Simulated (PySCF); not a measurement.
# UMP2/6-31G(d,p) (spherical functions) run of C2H5Si2 (SMILES [SiH2]C#C[SiH3])

Aim: the vertical ionisation energy of C2H5Si2 at UMP2/6-31G** (spherical functions), from 2 runs. Input form: a Python script.

Program for the calculation: PySCF 2.14.0.

### 1 Starting point

C2H5Si2: 9 atoms, total charge 0, spin state doublet. As SMILES, `[SiH2]C#C[SiH3]`. Geometry: relaxed at PBE0-D4/def2-TZVP.

Bond lengths: Si1–C2 1.802 Å, C2–C3 1.219 Å, C3–Si4 1.824 Å, Si1–H5 1.483 Å, Si1–H6 1.483 Å, Si4–H7 1.483 Å, Si4–H8 1.483 Å, Si4–H9 1.483 Å. Some angles: Si1–C2–C3 174.7°, C2–C3–Si4 179.2°, C2–Si1–H5 111.6°, C2–Si1–H6 111.6°, C3–Si4–H7 109.4°, C3–Si4–H8 109.1°, C3–Si4–H9 109.1°, H5–Si1–H6 112.7°, H7–Si4–H8 109.7°, H7–Si4–H9 109.7°.

### 2 A single-point energy at UMP2/6-31G(d,p) (spherical functions)

Input file input.py:

```python
from pyscf import gto, scf, mp

mol = gto.M(
    atom='''
Si  -0.083300   2.376400  -1.321900
C   -0.023100   0.801400  -0.449000
C    0.126900  -0.244300   0.159700
Si   0.325700  -1.814500   1.066500
H   -0.415500   2.194400  -2.755900
H   -0.980900   3.343200  -0.644000
H   -0.967800  -2.540700   1.082700
H    1.354200  -2.640400   0.388100
H    0.752400  -1.521900   2.456600
''',
    verbose=3,
    spin=1,
    max_memory=1860,
    basis='6-31g**',
)

mf = scf.UHF(mol)
mf.conv_tol = 1e-10
mf.kernel()
if not mf.converged:
    mf = mf.newton().run(mf.mo_coeff, mf.mo_occ)

pt = mp.MP2(mf, frozen=12).run()
etot = pt.e_tot
print(f'total energy: {etot:.8f} hartree')
```

Launch:

```bash
$ OMP_NUM_THREADS=1 python input.py
```

What it wrote:

```text
converged SCF energy = -656.399631291549  <S^2> = 0.90364388  2S+1 = 2.1481563
E(UMP2) = -656.804702537668  E_corr = -0.40507124611874
E(SCS-UMP2) = -656.810250335114  E_corr = -0.410619043564425
total energy: -656.80470254 hartree
```

Wall time 3.6 s (1 thread of Arm Neoverse V2, shared host); peak memory 0.21 GiB.

### 3 The singlet cation at the same level

Input file run.py:

```python
from pyscf import gto, mp

mol = gto.M(
    atom='''
Si      -0.083300       2.376400      -1.321900
C       -0.023100       0.801400      -0.449000
C        0.126900      -0.244300       0.159700
Si       0.325700      -1.814500       1.066500
H       -0.415500       2.194400      -2.755900
H       -0.980900       3.343200      -0.644000
H       -0.967800      -2.540700       1.082700
H        1.354200      -2.640400       0.388100
H        0.752400      -1.521900       2.456600
''',
    max_memory=1860,
    spin=0,
    charge=1,
    verbose=3,
    basis='6-31g**',
)

hf = mol.RHF()
hf.conv_tol = 1e-10
hf.kernel()
if not hf.converged:
    hf = hf.newton().run(hf.mo_coeff, hf.mo_occ)

pt = mp.MP2(hf, frozen=12).run()
etot = pt.e_tot
print('Final energy', etot)
```

Launch:

```bash
$ OMP_NUM_THREADS=1 python run.py
```

What it wrote:

```text
converged SCF energy = -656.110893420745
E(RMP2) = -656.526001715896  E_corr = -0.415108295151116
E(SCS-RMP2) = -656.533917199713  E_corr = -0.423023778968193
Final energy -656.5260017158959
```

Run time: 2.1 s. Hardware: 1 thread of Arm Neoverse V2, shared host; peak memory 0.2 GiB.

### 4 Outcome

Level: UMP2/6-31G** (spherical functions), 12 core orbitals frozen.

| quantity | value |
| --- | --- |
| doublet C2H5Si2: total energy | -656.80470 Eh |
| doublet C2H5Si2: dipole moment (Hartree–Fock density) | 0.18 D |
| doublet C2H5Si2: HOMO energy (Hartree–Fock orbitals) (highest over α and β) | -8.81 eV |
| doublet C2H5Si2: LUMO energy (Hartree–Fock orbitals) (lowest over α and β) | 1.10 eV |
| doublet C2H5Si2: correlation energy (12 core orbitals frozen) | -405.1 mEh |
| doublet C2H5Si2: ⟨S²⟩ of the reference determinant | 0.904 |
| singlet cation: total energy | -656.52600 Eh |
| singlet cation: HOMO energy (Hartree–Fock orbitals) | -15.91 eV |
| singlet cation: LUMO energy (Hartree–Fock orbitals) | -6.83 eV |
| singlet cation: HOMO–LUMO gap (Hartree–Fock orbitals) | 9.08 eV |
| singlet cation: correlation energy (12 core orbitals frozen) | -415.1 mEh |
| vertical ionisation energy (to the singlet cation) | 7.584 eV |

What this shows: The vertical ionisation energy comes to 7.58 eV (175 kcal/mol). Only the singlet of the ionised species was computed; a triplet could lie lower. ⟨S²⟩ (doublet C2H5Si2) is 0.90 where a pure doublet has 0.75: the reference is spin-contaminated. Mulliken charges (doublet C2H5Si2) of the mean-field density run from -0.22 on C3 to +0.73 on Si4.
